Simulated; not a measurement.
# ScTe2: one candidate structure

Where does ScTe2 go from the start given, marcasite type (Pnnm, No. 58)?

Computed with an electronic-structure code (DFT PBE, scalar-relativistic, plane waves, PAW, unless a step's input says otherwise).

## 1. The system as given

The structure is orthorhombic, space group Pnnm (No. 58). The conventional cell has a = 5.508 Å, b = 6.722 Å, c = 4.197 Å, α = 90.00°, β = 90.00°, γ = 90.00°. Sc (site symmetry 2/m) is surrounded by 6 Te at 2.77 to 2.79 Å. Around Te (site symmetry m) lie 1 Te at 2.74 Å and 3 Sc at 2.77 to 2.79 Å.

Structure file:

```
Sc Te
1.0
     5.50785    0.00000    0.00000
     0.00000    6.72229    0.00000
     0.00000    0.00000    4.19651
Sc Te
2 4
Direct
  0.00000 0.00000 0.00000
  0.50000 0.50000 0.50000
  0.20040 0.37870 0.00000
  0.79960 0.62130 0.00000
  0.70040 0.12130 0.50000
  0.29960 0.87870 0.50000
```

## 2. A first look at the start

The input, input.yaml:

```yaml
crystal:
  lattice:
    - [5.5078516462, 0.0, 0.0]
    - [0.0, 6.7222904288, 0.0]
    - [0.0, 0.0, 4.1965056056]
  atoms:
    - { symbol: Sc, position: [0.0, 0.0, 0.0] }
    - { symbol: Sc, position: [0.5, 0.5, 0.5] }
    - { symbol: Te, position: [0.2004, 0.3787, 0.0] }
    - { symbol: Te, position: [0.7996, 0.6213, 0.0] }
    - { symbol: Te, position: [0.7004, 0.1213, 0.5] }
    - { symbol: Te, position: [0.2996, 0.8787, 0.5] }
basis:
  ecutwfc: 420
kpoints:
  mp_grid: { grid: [4, 4, 4] }
hamiltonian:
  xc: pbe
scf:
  occupations: { method: gaussian, width: 0.1 }
  lower_state_search: "off"
output:
  forces: true
  stress: true
  eigenvalues: true
```

Run with:

```
dft run input.yaml --threads 1 --pin off --max-ram 2560MiB --backend cpu --events-out ev --progress --plain --runs-dir out
```

Output:

```text
Warning: RAYON_NUM_THREADS=1 ignored (pool sized by the plan → 1); use --threads N
Engine: dft, aarch64-unknown-linux-gnu
Pseudopotentials: kind: paw
Pseudopotential: Sc, paw, valence charge 11, recommended cutoff 420 eV (normal), Sc.paw
Pseudopotential: Te, paw, valence charge 16, recommended cutoff 420 eV (normal), Te.paw
Functional definition: PBE
  parameter kappa = 0.804
  parameter beta = 0.06672455060314922
  exchange = pbe_x(kappa = kappa, mu = beta*pi^2/3)
  correlation = pbe_c(beta = beta)
Crystal: 6 atoms, lattice volume = 155.377 Å³
Basis set: ecut = 420 eV, 3015 PW (Γ), exchange–correlation on 80×90×60 points (8 copies of the dense FFT grid, shifted against one another)
Bands: 52, of which v1, the nominal top of the filled ones, is band 43 counted from 1 (42 counted from 0)
Symmetry: 8 space group operations
Space group: Pnnm (ITA 58), of the structure as read, at distance tolerance 5.4e-5 Å
k-points: 27 of 64
Non-local potential: Sc, projectors of the file, l = 0: 3, l = 1: 2, l = 2: 3, l = 3: 1
Non-local potential: Te, projectors of the file, l = 0: 2, l = 1: 2, l = 2: 2, l = 3: 2
PAW form: soft (Blöchl's): semilocal exchange-correlation on the pseudo side does not see the compensation charge
PAW one-centre angular grid: Sc, 590 points (default); XC on 64 Gauss nodes
PAW one-centre angular grid: Te, 590 points (default); XC on 64 Gauss nodes
Initial density: superposition of atomic densities (neutral atoms: chi_scale 0, normalization atom), corrected by the library's trained network
Initial wavefunctions: pseudopotential atomic-orbital guess
Functional: x = pbe(κ = 0.804, μ = 0.2195149727645171), c = pbe(β = 0.06672455060314922)
SCF iter   1: F=—  HF=-32195.228658 eV  |F-HF|=—  |Δ(HF+E_count)|=         —  Δρ=4.61e-3  dr2=5.09e-2  ethr=1.77e-3  ⟨swp⟩=7.0  Hψ=5569  notcnv=0
preconditioner: auto → Kerker (q_TF=auto, 2.472 Å⁻¹)  [metal: Δε(μ)=0.031 eV  Ē_g=7.170 eV  σ=0.100 eV  W_gap=0.17  n_scr=42 (ndim 8)  ℏωp=16.3 eV  f_vac=0.003  D(μ)=7.44/eV (n_scr^D=64)]
SCF iter   2: F=—  HF=-32195.221560 eV  |F-HF|=—  |Δ(HF+E_count)|=   7.10e-3  Δρ=2.65e-3  dr2=1.81e-2  ethr=5.92e-5  ⟨swp⟩=1.5  Hψ=1635  notcnv=0
SCF iter   3: F=—  HF=-32195.219621 eV  |F-HF|=—  |Δ(HF+E_count)|=   1.94e-3  Δρ=5.51e-4  dr2=4.84e-4  ethr=2.11e-5  ⟨swp⟩=2.0  Hψ=1623  notcnv=0
SCF iter   4: F=—  HF=-32195.219430 eV  |F-HF|=—  |Δ(HF+E_count)|=   1.91e-4  Δρ=2.67e-4  dr2=1.62e-4  ethr=5.63e-7  ⟨swp⟩=2.0  Hψ=2413  notcnv=0
SCF iter   5: F=—  HF=-32195.219471 eV  |F-HF|=—  |Δ(HF+E_count)|=   4.05e-5  Δρ=8.30e-5  dr2=1.72e-5  ethr=1.88e-7  ⟨swp⟩=2.7  Hψ=2261  notcnv=0
SCF iter   6: F=—  HF=-32195.219399 eV  |F-HF|=—  |Δ(HF+E_count)|=   7.20e-5  Δρ=2.38e-5  dr2=1.65e-6  ethr=2.00e-8  ⟨swp⟩=2.0  Hψ=2425  notcnv=0
SCF iter   7: F=—  HF=-32195.219399 eV  |F-HF|=—  |Δ(HF+E_count)|=   2.69e-7  Δρ=6.97e-6  dr2=1.18e-7  ethr=1.92e-9  ⟨swp⟩=2.0  Hψ=2430  notcnv=0
SCF iter   8: F=-32195.219399 eV  HF=-32195.219399 eV  |F-HF|=2.59e-9  |Δ(HF+E_count)|=   4.47e-8  Δρ=2.33e-6  dr2=1.25e-8  ethr=1.16e-10  ⟨swp⟩=10.2  Hψ=5641  notcnv=0
SCF 1 converged in 8 iterations: F = -32195.219399 eV  dr2 = 1.25e-8
SCF converged after 8 iterations
Free energy (F): -32195.219399 eV
Harris-Foulkes:  -32195.219399 eV  (|F-HF|=2.59e-9)
Internal energy: -32195.182546 eV  (E = F + TS)
E sigma→0 (E₀):  -32195.200973 eV
Entropy (-TS):   -0.036853 eV (-6.142 meV/atom)
Fermi energy:    11.455197 eV
--- Per-component energies (eV) ---
  E_band       = -1195.229539
  E_kinetic    = 1263.375359
  E_local      = -6199.592772  (includes V_loc(G=0)·N_el)
  E_nonlocal   = -1072.478951
  E_hartree    = 3627.846130
  E_xc         = -714.397337
  E_vxc        = -686.588391  (∫ρ·V_xc dr)
  E_paw        = -20562.950806  (= ΣΔE_a)
  E_vpaw       = -1755.636424  (= ΣTr[D̂ρ^β])
  E_aug_tail   = -0.000768  (compensation charges beyond the density's cutoff)
  E_ewald      = -8536.983402
  E_smearing   = -0.036853  (= −TS)
  E_closure    = -0.000000  (closes the sum)
  Σ components = -32195.219399   (vs F -32195.219399, Δ=0.00e0)
--- Forces (eV/Å), atoms counted from 1 ---
  atom   1  Sc     0.00000000    -0.00000000    -0.00000000
  atom   2  Sc     0.00000000    -0.00000000     0.00000000
  atom   3  Te     0.76331173    -0.90395510    -0.00000000
  atom   4  Te    -0.76331173     0.90395510     0.00000000
  atom   5  Te     0.76331173     0.90395510    -0.00000000
  atom   6  Te    -0.76331173    -0.90395510     0.00000000
  max |Σ_I F_I| component: 1.11e-16 eV/Å
--- Stress (GPa, compression-positive) ---
       18.488180      -0.000000      -0.000000
       -0.000000      14.756048       0.000000
       -0.000000       0.000000       9.196617
  P = ⅓ Tr σ = 14.1469 GPa (141.469 kbar)
--- Band table (eV; the first three rows and the last of 27) ---
  k-point 0: bands = ["-38.2502", "-38.2498", "-25.7204", "-25.7178", "-25.6207", "-25.6171", "-25.6064", "-25.6018", "-25.5752", "-25.5732", "-25.5690", "-25.5653", "-25.5581", "-25.5561", "-25.4644", "-25.4642", "-25.4636", "-25.4618", "-25.4609", "-25.4588", "-25.4577", "-25.4556", "-16.9660", "-16.9528", "-16.9526", "-16.9457", "-16.9094", "-16.9036", "-2.0669", "-0.7863", "0.8968", "1.2579", "5.6959", "6.9652", "7.2140", "7.5316", "8.2906", "8.6346", "8.9033", "9.1384", "9.3407", "10.2142", "11.6386", "12.3707", "12.4169", "12.4369", "12.8274", "12.8653", "13.0116", "13.6911", "14.8515", "15.5131"]
  k-point 1: bands = ["-38.2498", "-38.2495", "-25.7202", "-25.7183", "-25.6201", "-25.6176", "-25.6054", "-25.6022", "-25.5752", "-25.5737", "-25.5682", "-25.5657", "-25.5579", "-25.5567", "-25.4646", "-25.4625", "-25.4622", "-25.4622", "-25.4612", "-25.4582", "-25.4562", "-25.4548", "-16.9692", "-16.9642", "-16.9605", "-16.9503", "-16.9073", "-16.9026", "-1.7455", "-0.7731", "0.9902", "1.2433", "6.0910", "6.7875", "7.0926", "7.3080", "7.7284", "8.3388", "8.4806", "8.9605", "8.9936", "9.6526", "11.2284", "11.6898", "12.4724", "12.4784", "13.2067", "13.2696", "14.0928", "14.3348", "14.8282", "14.8409"]
  k-point 2: bands = ["-38.2493", "-38.2493", "-25.7193", "-25.7193", "-25.6187", "-25.6187", "-25.6035", "-25.6035", "-25.5748", "-25.5748", "-25.5668", "-25.5668", "-25.5576", "-25.5576", "-25.4642", "-25.4642", "-25.4610", "-25.4610", "-25.4587", "-25.4587", "-25.4544", "-25.4544", "-16.9841", "-16.9841", "-16.9517", "-16.9517", "-16.9031", "-16.9031", "-1.0857", "-1.0857", "1.1570", "1.1570", "6.2521", "6.2521", "7.3880", "7.3880", "7.5024", "7.5024", "8.3962", "8.3962", "9.4493", "9.4493", "11.0182", "11.0182", "12.4251", "12.4251", "13.0987", "13.0987", "14.4507", "14.4507", "14.6541", "14.6541"]
  k-point 26: bands = ["-38.2493", "-38.2493", "-25.7199", "-25.7199", "-25.6215", "-25.6215", "-25.6041", "-25.6041", "-25.5720", "-25.5720", "-25.5659", "-25.5659", "-25.5572", "-25.5572", "-25.4630", "-25.4630", "-25.4609", "-25.4609", "-25.4588", "-25.4588", "-25.4557", "-25.4557", "-16.9837", "-16.9837", "-16.9520", "-16.9520", "-16.9037", "-16.9037", "-0.8450", "-0.8450", "0.7762", "0.7762", "6.0384", "6.0384", "6.2566", "6.2566", "8.7935", "8.7935", "8.9565", "8.9565", "9.7298", "9.7298", "11.3758", "11.3758", "12.6390", "12.6390", "13.2022", "13.2022", "13.5184", "13.5184", "14.8680", "14.8680"]
```

It took 13 s on 1 thread of Arm Neoverse V2, shared host; peak memory 0.47 GiB.

Read-out: pressure 14.1 GPa, largest force 1.18 eV/Å, gap on this mesh none (metal). With stress or forces this large, a rough relaxation on a coarse mesh goes ahead of the careful one.

(Part 1 of 3 ends here.)
